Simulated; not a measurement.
# Sc3CoC4: a trial structure relaxed, part 3 of 3

Where does Sc3CoC4 go from the start given, Tl3VS4 type (I-43m, No. 217)?

DFT PBE, scalar-relativistic, plane waves, PAW.

## (4) The relaxation

Input file input.yaml:

```yaml
crystal:
  lattice:
    - [-2.8632180567, 2.8632180567, 2.8632180567]
    - [2.8632180567, -2.8632180567, 2.8632180567]
    - [2.8632180567, 2.8632180567, -2.8632180567]
  atoms:
    - { symbol: Sc, position: [0.0, 0.5, 0.5] }
    - { symbol: Sc, position: [0.5, 0.0, 0.5] }
    - { symbol: Sc, position: [0.5, 0.5, 0.0] }
    - { symbol: Co, position: [0.0, 0.0, 0.0] }
    - { symbol: C, position: [0.3651375621, 0.3651375621, 0.3651375621] }
    - { symbol: C, position: [0.6348624379, 0.0, 0.0] }
    - { symbol: C, position: [0.0, 0.0, 0.6348624379] }
    - { symbol: C, position: [0.0, 0.6348624379, 0.0] }
basis:
  ecutwfc: 420
kpoints:
  mp_grid: { grid: [10, 10, 10] }
hamiltonian:
  xc: pbe
scf:
  occupations: { method: gaussian, width: 0.1 }
output:
  forces: true
  stress: true
  eigenvalues: true
relax:
  adjacent_minimum: "off"
  f_tol: 0.01
  max_steps: 80
  cell: { stress_tol: 0.05 }
```

The run is started by

```sh
$ dft run input.yaml --threads 1 --pin off --max-ram 2560MiB --backend cpu --events-out ev --progress --plain --runs-dir out
```

The program printed:

```text
Warning: RAYON_NUM_THREADS=1 ignored (pool sized by the plan → 1); use --threads N
Engine: dft, aarch64-unknown-linux-gnu
Pseudopotentials: kind: paw
Pseudopotential: Sc, paw, valence charge 11, recommended cutoff 420 eV (normal), Sc.paw
Pseudopotential: Co, paw, valence charge 17, recommended cutoff 420 eV (normal), Co.paw
Pseudopotential: C, paw, valence charge 4, recommended cutoff 420 eV (normal), C.paw
Functional definition: PBE
  parameter kappa = 0.804
  parameter beta = 0.06672455060314922
  exchange = pbe_x(kappa = kappa, mu = beta*pi^2/3)
  correlation = pbe_c(beta = beta)
Crystal: 8 atoms, lattice volume = 93.891 Å³
Basis set: ecut = 420 eV, 1865 PW (Γ), exchange–correlation on 72×72×72 points (8 copies of the dense FFT grid, shifted against one another)
Bands: 41, of which v1, the nominal top of the filled ones, is band 33 counted from 1 (32 counted from 0)
Symmetry: 24 space group operations
Space group: I-43m (ITA 217), of the structure as read, at distance tolerance 4.5e-5 Å
k-points: 47 of 1000 (time reversal used)
Non-local potential: Sc, projectors of the file, l = 0: 3, l = 1: 2, l = 2: 3, l = 3: 1
Non-local potential: Co, projectors of the file, l = 0: 3, l = 1: 2, l = 2: 3, l = 3: 1
Non-local potential: C, projectors of the file, l = 0: 2, l = 1: 2, l = 2: 1
PAW form: soft (Blöchl's): semilocal exchange-correlation on the pseudo side does not see the compensation charge
PAW one-centre angular grid: Sc, 590 points (default); XC on 64 Gauss nodes
PAW one-centre angular grid: Co, 590 points (default); XC on 64 Gauss nodes
PAW one-centre angular grid: C, 110 points (default); XC on 64 Gauss nodes
Initial density: superposition of atomic densities (neutral atoms: chi_scale 0, normalization atom), corrected by the library's trained network
Initial wavefunctions: pseudopotential atomic-orbital guess
Functional: x = pbe(κ = 0.804, μ = 0.2195149727645171), c = pbe(β = 0.06672455060314922)
SCF iter   1: F=—  HF=-12534.983312 eV  |F-HF|=—  |Δ(HF+E_count)|=         —  Δρ=3.29e-2  dr2=8.36e-1  ethr=1.77e-3  ⟨swp⟩=4.2  Hψ=6609  notcnv=0
preconditioner: auto → Kerker (q_TF=auto, 2.573 Å⁻¹)  [metal: Δε(μ)=0.011 eV  Ē_g=6.228 eV  σ=0.100 eV  W_gap=0.06  n_scr=18 (ndim 8)  ℏωp=22.3 eV  f_vac=0.000  D(μ)=6.45/eV (n_scr^D=78)]
SCF iter   2: F=—  HF=-12534.939039 eV  |F-HF|=—  |Δ(HF+E_count)|=   4.43e-2  Δρ=9.91e-3  dr2=9.50e-2  ethr=1.27e-3  ⟨swp⟩=2.0  Hψ=2516  notcnv=0  defer=57
SCF iter   3: F=—  HF=-12534.933183 eV  |F-HF|=—  |Δ(HF+E_count)|=   5.86e-3  Δρ=2.19e-3  dr2=5.87e-3  ethr=1.44e-4  ⟨swp⟩=1.0  Hψ=1819  notcnv=0  defer=69
SCF iter   4: F=—  HF=-12534.933167 eV  |F-HF|=—  |Δ(HF+E_count)|=   1.54e-5  Δρ=6.26e-4  dr2=1.88e-4  ethr=8.89e-6  ⟨swp⟩=2.0  Hψ=2250  notcnv=0  defer=69
SCF iter   5: F=—  HF=-12534.933205 eV  |F-HF|=—  |Δ(HF+E_count)|=   3.78e-5  Δρ=1.31e-4  dr2=1.55e-5  ethr=2.84e-7  ⟨swp⟩=2.0  Hψ=2124  notcnv=0  defer=69
SCF iter   6: F=—  HF=-12534.933189 eV  |F-HF|=—  |Δ(HF+E_count)|=   1.66e-5  Δρ=4.09e-5  dr2=1.71e-6  ethr=2.35e-8  ⟨swp⟩=2.2  Hψ=2505  notcnv=0  defer=69
SCF iter   7: F=—  HF=-12534.933189 eV  |F-HF|=—  |Δ(HF+E_count)|=   3.31e-8  Δρ=2.56e-5  dr2=6.75e-7  ethr=2.60e-9  ⟨swp⟩=2.2  Hψ=2804  notcnv=0  defer=69
SCF iter   8: F=-12534.933188 eV  HF=-12534.933189 eV  |F-HF|=5.23e-8  |Δ(HF+E_count)|=   2.12e-8  Δρ=8.83e-6  dr2=7.01e-8  ethr=1.52e-10  ⟨swp⟩=7.9  Hψ=7367  notcnv=0
SCF 1 converged in 8 iterations: F = -12534.933188 eV  dr2 = 7.01e-8
relax step   1: F+E_penalty+E_count = -12534.93318847 eV  Δ(F+E_penalty+E_count) = +0.000e0 eV  max|allowed force component| = 4.588e-3 eV/Å  Δτ_max = 0.0000 Å  P = -0.054 GPa  Ω = 93.891 Å³  (8 SCF iters, dr2 threshold 1.00e-7 eV, accepted)
Crystal: 8 atoms, lattice volume = 93.870 Å³
Initial density: handed on by an earlier stage of this run
Initial wavefunctions: those handed on with the density
iter 1 solved again at ethr=1.94e-8 eV; its pass at ethr=3.10e-3 eV (dr2=1.28e-5 eV) is discarded
SCF iter   1: F=—  HF=-12534.933229 eV  |F-HF|=—  |Δ(HF+E_count)|=         —  Δρ=1.25e-4  dr2=1.23e-5  ethr=1.94e-8  ⟨swp⟩=2.0  Hψ=7283  notcnv=0
preconditioner: auto → Kerker (q_TF=auto, 2.573 Å⁻¹)  [metal: Δε(μ)=0.018 eV  Ē_g=6.259 eV  σ=0.100 eV  W_gap=0.10  n_scr=18 (ndim 8)  ℏωp=22.3 eV  f_vac=0.000  D(μ)=5.99/eV (n_scr^D=54)]
SCF iter   2: F=—  HF=-12534.933225 eV  |F-HF|=—  |Δ(HF+E_count)|=   3.85e-6  Δρ=3.65e-5  dr2=1.33e-6  ethr=1.87e-8  ⟨swp⟩=1.0  Hψ=1927  notcnv=0
SCF iter   3: F=—  HF=-12534.933231 eV  |F-HF|=—  |Δ(HF+E_count)|=   5.47e-6  Δρ=6.70e-6  dr2=5.69e-8  ethr=2.01e-9  ⟨swp⟩=1.0  Hψ=1927  notcnv=0
iter 4 did not close the SCF: its close was put off for the readings that it lacked (scf_convergence_deferred on its scf_iter line)
SCF iter   4: F=-12534.933231 eV  HF=-12534.933231 eV  |F-HF|=1.50e-9  |Δ(HF+E_count)|=  9.37e-10  Δρ=2.85e-6  dr2=4.35e-9  ethr=8.62e-11  ⟨swp⟩=2.1  Hψ=2402  notcnv=0
iter 5 did not close the SCF: its close was put off for the readings that it lacked (scf_convergence_deferred on its scf_iter line)
SCF iter   5: F=-12534.933231 eV  HF=-12534.933231 eV  |F-HF|=2.07e-10  |Δ(HF+E_count)|=  4.00e-11  Δρ=7.29e-7  dr2=3.94e-10  ethr=6.59e-12  ⟨swp⟩=2.0  Hψ=2542  notcnv=0
SCF iter   6: F=-12534.933231 eV  HF=-12534.933231 eV  |F-HF|=1.82e-11  |Δ(HF+E_count)|=  7.28e-12  Δρ=2.77e-7  dr2=6.23e-11  ethr=1.00e-12  ⟨swp⟩=2.0  Hψ=5517  notcnv=0
SCF 2 converged in 6 iterations: F = -12534.933231 eV  dr2 = 6.23e-11
relax step   2: F+E_penalty+E_count = -12534.93323079 eV  Δ(F+E_penalty+E_count) = -4.232e-5 eV  max|allowed force component| = 2.983e-3 eV/Å  Δτ_max = 0.0001 Å  P = -0.014 GPa  Ω = 93.870 Å³  energy of the carried Pulay correction = +3.647e-5 eV  (6 SCF iters, dr2 threshold 7.23e-9 eV, accepted)
Initial wavefunctions: pseudopotential atomic-orbital guess (no wavefunctions were taken with the density)
iter 1 solved again at ethr=1.65e-7 eV; its pass at ethr=3.10e-3 eV (dr2=1.09e-4 eV) is discarded
SCF iter   1: F=—  HF=-12534.933198 eV  |F-HF|=—  |Δ(HF+E_count)|=         —  Δρ=1.02e-6  dr2=3.18e-10  ethr=1.65e-7  ⟨swp⟩=3.2  Hψ=10825  notcnv=0
eigensolver tolerance schedule: the retry pair's looser diagonalisation over-reported the residual by 343148.75 of it (diagonalisation noise at an unbounded share of the residual, at the tolerance the schedule requests for it); recorded, not acted on — ethr = c·dr2/N_el stays at c = 1.0e-1
SCF iter   2: F=—  HF=-12534.933198 eV  |F-HF|=—  |Δ(HF+E_count)|=   2.91e-7  Δρ=1.06e-6  dr2=4.54e-10  ethr=1.00e-12  ⟨swp⟩=4.3  Hψ=5936  notcnv=0
iter 3 did not close the SCF: its close was put off for the readings that it lacked (scf_convergence_deferred on its scf_iter line)
SCF iter   3: F=-12534.933198 eV  HF=-12534.933198 eV  |F-HF|=2.91e-11  |Δ(HF+E_count)|=  2.73e-11  Δρ=3.41e-7  dr2=5.88e-11  ethr=1.00e-12  ⟨swp⟩=1.0  Hψ=1927  notcnv=0
iter 4 did not close the SCF: its close was put off for the readings that it lacked (scf_convergence_deferred on its scf_iter line)
SCF iter   4: F=-12534.933198 eV  HF=-12534.933198 eV  |F-HF|=3.64e-12  |Δ(HF+E_count)|=  1.82e-12  Δρ=5.22e-8  dr2=2.24e-12  ethr=1.00e-12  ⟨swp⟩=1.0  Hψ=1927  notcnv=0
iter 5 did not close the SCF: its close was put off for the readings that it lacked (scf_convergence_deferred on its scf_iter line)
SCF iter   5: F=-12534.933198 eV  HF=-12534.933198 eV  |F-HF|=3.64e-12  |Δ(HF+E_count)|=    0.00e0  Δρ=3.74e-8  dr2=1.12e-12  ethr=1.00e-12  ⟨swp⟩=1.0  Hψ=1927  notcnv=0
iter 6 did not close the SCF: its close was put off for the readings that it lacked (scf_convergence_deferred on its scf_iter line)
SCF iter   6: F=-12534.933198 eV  HF=-12534.933198 eV  |F-HF|=0.00e0  |Δ(HF+E_count)|=  1.82e-12  Δρ=9.56e-9  dr2=6.72e-14  ethr=1.00e-12  ⟨swp⟩=1.0  Hψ=1927  notcnv=0
SCF iter   7: F=-12534.933198 eV  HF=-12534.933198 eV  |F-HF|=1.82e-12  |Δ(HF+E_count)|=  3.64e-12  Δρ=3.46e-9  dr2=7.46e-15  ethr=1.00e-12  ⟨swp⟩=1.8  Hψ=4138  notcnv=0
SCF 3 converged in 7 iterations: F = -12534.933198 eV  dr2 = 7.46e-15
relax step   3: F+E_penalty+E_count = -12534.93319842 eV  Δ(F+E_penalty+E_count) = +3.236e-5 eV  max|allowed force component| = 2.980e-3 eV/Å  Δτ_max = 0.0000 Å  P = -0.014 GPa  Ω = 93.870 Å³  stress off target by 1.40e-2 GPa  SCF on the basis re-selected at this cell (its energy is not comparable with the rows above)  (7 SCF iters)
basis re-selected at this cell: Δ(F+E_penalty+E_count) = +3.236e-5 eV, ΔP = -0.000 GPa vs the last step (what re-selecting the basis moved, of the pressure what is left beyond the Pulay correction that the steps carried, after the strain that the cell walked since its last selection, with what the two solves' SCF thresholds leave and, on support functions, any second-order correction that the steps lacked; it is no measure of the basis error at this ecutwfc). This SCF's stress stands 1.40e-2 GPa from its target on what of the cell is left free (relax.cell.stress_tol is 5.00e-2 GPa) and its largest allowed force component is 2.98e-3 eV/Å (relax.f_tol is 1.00e-2 eV/Å): within both
SCF converged after 7 iterations
Free energy (F): -12534.933198 eV
Harris-Foulkes:  -12534.933198 eV  (|F-HF|=1.82e-12)
Internal energy: -12534.903234 eV  (E = F + TS)
E sigma→0 (E₀):  -12534.918216 eV
Entropy (-TS):   -0.029964 eV (-3.746 meV/atom)
Fermi energy:    12.312051 eV
--- Per-component energies (eV) ---
  E_band       = -672.054264
  E_kinetic    = 1589.974202
  E_local      = -6361.872793  (includes V_loc(G=0)·N_el)
  E_nonlocal   = 799.672575
  E_hartree    = 2494.104997
  E_xc         = -667.776006
  E_vxc        = -835.747712  (∫ρ·V_xc dr)
  E_paw        = -4770.567996  (= ΣΔE_a)
  E_vpaw       = -852.290633  (= ΣTr[D̂ρ^β])
  E_aug_tail   = 0.000106  (compensation charges beyond the density's cutoff)
  E_ewald      = -5618.438319
  E_smearing   = -0.029964  (= −TS)
  E_closure    = 0.000000  (closes the sum)
  Σ components = -12534.933198   (vs F -12534.933198, Δ=0.00e0)
--- Forces (eV/Å), atoms counted from 1 ---
  atom   1  Sc    -0.00000000    -0.00000000    -0.00000000
  atom   2  Sc     0.00000000    -0.00000000    -0.00000000
  atom   3  Sc    -0.00000000     0.00000000     0.00000000
  atom   4  Co     0.00000000     0.00000000     0.00000000
  atom   5  C     -0.00298012    -0.00298012    -0.00298012
  atom   6  C     -0.00298012     0.00298012     0.00298012
  atom   7  C      0.00298012     0.00298012    -0.00298012
  atom   8  C      0.00298012    -0.00298012     0.00298012
  max |Σ_I F_I| component: 3.73e-16 eV/Å
--- Stress (GPa, compression-positive) ---
       -0.014047      -0.000000      -0.000000
        0.000000      -0.014047      -0.000000
       -0.000000      -0.000000      -0.014047
  P = ⅓ Tr σ = -0.0140 GPa (-0.140 kbar)
--- Band table (eV; the first three rows and the last of 47) ---
  k-point 0: bands = ["-83.7598", "-47.0333", "-47.0333", "-47.0333", "-36.5911", "-36.4486", "-36.4486", "-15.5956", "-15.5956", "-15.5956", "-15.0773", "-15.0773", "-15.0773", "-14.9009", "-14.9009", "-14.9009", "0.2002", "3.0235", "3.0235", "3.0235", "8.4551", "8.4551", "8.7999", "8.7999", "8.7999", "9.1312", "9.6568", "9.6568", "9.6568", "10.6123", "10.6123", "10.6123", "12.3797", "12.3797", "13.8786", "13.8786", "14.7704", "14.7704", "14.7704", "15.6127", "15.6127"]
  k-point 1: bands = ["-83.7597", "-47.0333", "-47.0333", "-47.0333", "-36.5880", "-36.4516", "-36.4487", "-15.5963", "-15.5807", "-15.5789", "-15.0818", "-15.0769", "-15.0765", "-14.9182", "-14.9162", "-14.9018", "0.2771", "3.0030", "3.0141", "3.0310", "8.3771", "8.4244", "8.4812", "8.6929", "8.8080", "9.1952", "9.6318", "9.8240", "10.0370", "10.5592", "10.5633", "10.5885", "12.4022", "12.4507", "13.8336", "13.8970", "14.5416", "14.6635", "14.8254", "15.6113", "15.6682"]
  k-point 2: bands = ["-83.7597", "-47.0333", "-47.0333", "-47.0333", "-36.5789", "-36.4605", "-36.4491", "-15.5979", "-15.5373", "-15.5306", "-15.0952", "-15.0780", "-15.0745", "-14.9665", "-14.9586", "-14.9043", "0.4994", "2.9094", "2.9982", "3.0500", "7.9689", "8.3593", "8.3621", "8.4749", "8.8024", "9.2762", "9.5809", "10.1544", "10.4748", "10.4792", "10.5201", "10.6664", "12.4278", "12.5376", "13.7036", "13.9483", "14.0881", "14.4055", "14.9070", "15.6323", "15.7919"]
  k-point 46: bands = ["-83.7598", "-47.0333", "-47.0333", "-47.0333", "-36.5406", "-36.5406", "-36.4066", "-15.6239", "-15.6239", "-15.6239", "-15.0543", "-15.0543", "-15.0543", "-14.9090", "-14.9090", "-14.9090", "2.2356", "2.7559", "2.7559", "2.7559", "7.1013", "7.1013", "7.7044", "7.7044", "7.7044", "9.3532", "10.4011", "10.4011", "10.4011", "10.5403", "10.5403", "12.2505", "12.2505", "12.2505", "12.8885", "14.1773", "14.1773", "14.1773", "14.6163", "14.6163", "16.2476"]
--- Relaxed structure (2 steps of the walk, 2 accepted, 1 SCFs on fresh bases) ---
  F+E_penalty+E_count = -12534.93319842 eV   max|allowed force component| = 2.980e-3 eV/Å   (the final SCF, on the basis selected at the relaxed cell)
  cell:  # Å, volume = 93.8697 Å³
    - [-2.8630027439598393, 2.8630027439598393, 2.8630027439598393]
    - [2.8630027439598393, -2.8630027439598393, 2.8630027439598393]
    - [2.8630027439598393, 2.8630027439598393, -2.8630027439598393]
  atoms:
    - { symbol: Sc, position: [2.218743727723562e-22, 0.5, 0.5] }
    - { symbol: Sc, position: [0.5, 4.437487455446573e-22, 0.5] }
    - { symbol: Sc, position: [0.5, 0.5, 3.6979062128724626e-22] }
    - { symbol: Co, position: [2.2187437277233676e-22, 4.437487455447408e-22, 3.6979062128725778e-22] }
    - { symbol: C, position: [0.3651274593634582, 0.3651274593634582, 0.3651274593634582] }
    - { symbol: C, position: [0.634872540636542, 0.0, 0.0] }
    - { symbol: C, position: [0.0, 0.0, 0.634872540636542] }
    - { symbol: C, position: [0.0, 0.634872540636542, 0.0] }
```

Wall time 66 s (1 thread of Arm Neoverse V1, shared host); peak memory 0.41 GiB.

The steps of the relaxation:

| step | energy from step 1 (eV/cell) | largest force component (eV/Å) | pressure (GPa) | volume (Å³) |
| --- | --- | --- | --- | --- |
| 1 | 0.0000 | 0.0046 | -0.05 | 93.89 |
| 2 | 0.0000 | 0.0030 | -0.01 | 93.87 |
| 3 | 0.0000 | 0.0030 | -0.01 | 93.87 |

Step 1 is the start. Step 3 repeats the geometry before it on a plane-wave basis chosen anew for that cell, so its energy need not be comparable with the rows above.

Lengths and angles in the start's conventional setting:

|  | before | after | change |
| --- | --- | --- | --- |
| a (Å) | 5.726 | 5.726 | 0.0 % |
| b (Å) | 5.726 | 5.726 | 0.0 % |
| c (Å) | 5.726 | 5.726 | 0.0 % |
| volume (Å³/atom) | 11.74 | 11.73 | 0.0 % |
| shortest distance (Å) | 1.811 | 1.811 | 0.0 % |
| space group (0.01 Å) | I-43m | I-43m | same |

Forces and stress were held to the start's 24 operations: a distortion of lower symmetry was not tested.

## (5) Results

What follows sums up all 3 parts. Changes of volume or cell count from the first structure of part 1.

Formation energies count from the elements, computed with the same settings in runs not shown here.

| quantity | value |
| --- | --- |
| cell (conventional) | a = 5.726 Å, b = 5.726 Å, c = 5.726 Å, α = 90.00°, β = 90.00°, γ = 90.00° |
| space group | I-43m (No. 217) |
| volume | 11.73 Å³/atom |
| gap on the mesh | none (metal) |
| formation energy from the elements | +0.305 eV/atom |

In words: The space group stayed I-43m, and from the first guess the volume went from 12.02 to 11.73 Å³/atom. The formation energy of +0.31 eV/atom is positive, so the elements lie lower than this structure; another structure of the compound can lie lower. A spin-polarised run here lost its starting moments, which speaks against magnetism, though one start doesn't rule it out.
